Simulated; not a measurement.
# AcN (zincblende): a single-point run

Wanted: a converged single-point run for AcN (zincblende), and a check of what comes out. The structure is shown as the input types it.

Computed with an electronic-structure code (DFT PBE, scalar-relativistic, plane waves, PAW, unless a step's input says otherwise).

## 1. The system as given

The structure is cubic, space group F-43m (No. 216). Conventional cell: a = 5.840 Å, b = 5.840 Å, c = 5.840 Å, α = 90.00°, β = 90.00°, γ = 90.00°. Ac (site symmetry -43m) is surrounded by 4 N at 2.53 Å. N (site symmetry -43m) is surrounded by 4 Ac at 2.53 Å.

Coordinates:

```
CELL_PARAMETERS angstrom
0.00000 2.92005 2.92005
2.92005 0.00000 2.92005
2.92005 2.92005 0.00000
ATOMIC_POSITIONS crystal
Ac 0.00000 0.00000 0.00000
N 0.25000 0.25000 0.25000
```

## 2. Running it

Input file input.yaml:

```yaml
crystal:
  lattice:
    - [0.0, 2.9200521331, 2.9200521331]
    - [2.9200521331, 0.0, 2.9200521331]
    - [2.9200521331, 2.9200521331, 0.0]
  atoms:
    - { symbol: Ac, position: [0.0, 0.0, 0.0] }
    - { symbol: "N", position: [0.25, 0.25, 0.25] }
basis:
  ecutwfc: 600
  ecutrho_ratio: 5
kpoints:
  mp_grid: { grid: [10, 10, 10] }
hamiltonian:
  xc: pbe
scf:
  occupations: { method: gaussian, width: 0.05 }
  mixing: { algorithm: broyden, beta: 1.5, ndim: 1, preconditioner: none }
  max_iter: 100
output:
  forces: true
  stress: true
```

Started as:

```sh
dft run input.yaml --threads 2 --pin off --max-ram 3072MiB --backend cpu --events-out ev --progress --plain --runs-dir out
```

The program printed:

```text
Error: invalid value for `scf.mixing.beta`: must be finite and in (0, 1]; got 1.5
```

Run time: 0.02 s. Hardware: 2 threads of Intel Xeon 6975P-C (Granite Rapids), shared host; peak memory 0.042 GiB.

## 3. Diagnosis

The program refused the input before any cycle. The line that matters: «invalid value for `scf.mixing.beta`: must be finite and in (0, 1]; got 1.5»

A value lies outside the range that the key allows.

Remedy: set an allowed value.

## 4. Outcome

| quantity | value |
| --- | --- |
| ending | refused |
| cause | value out of range |

Nothing from this run should be quoted.
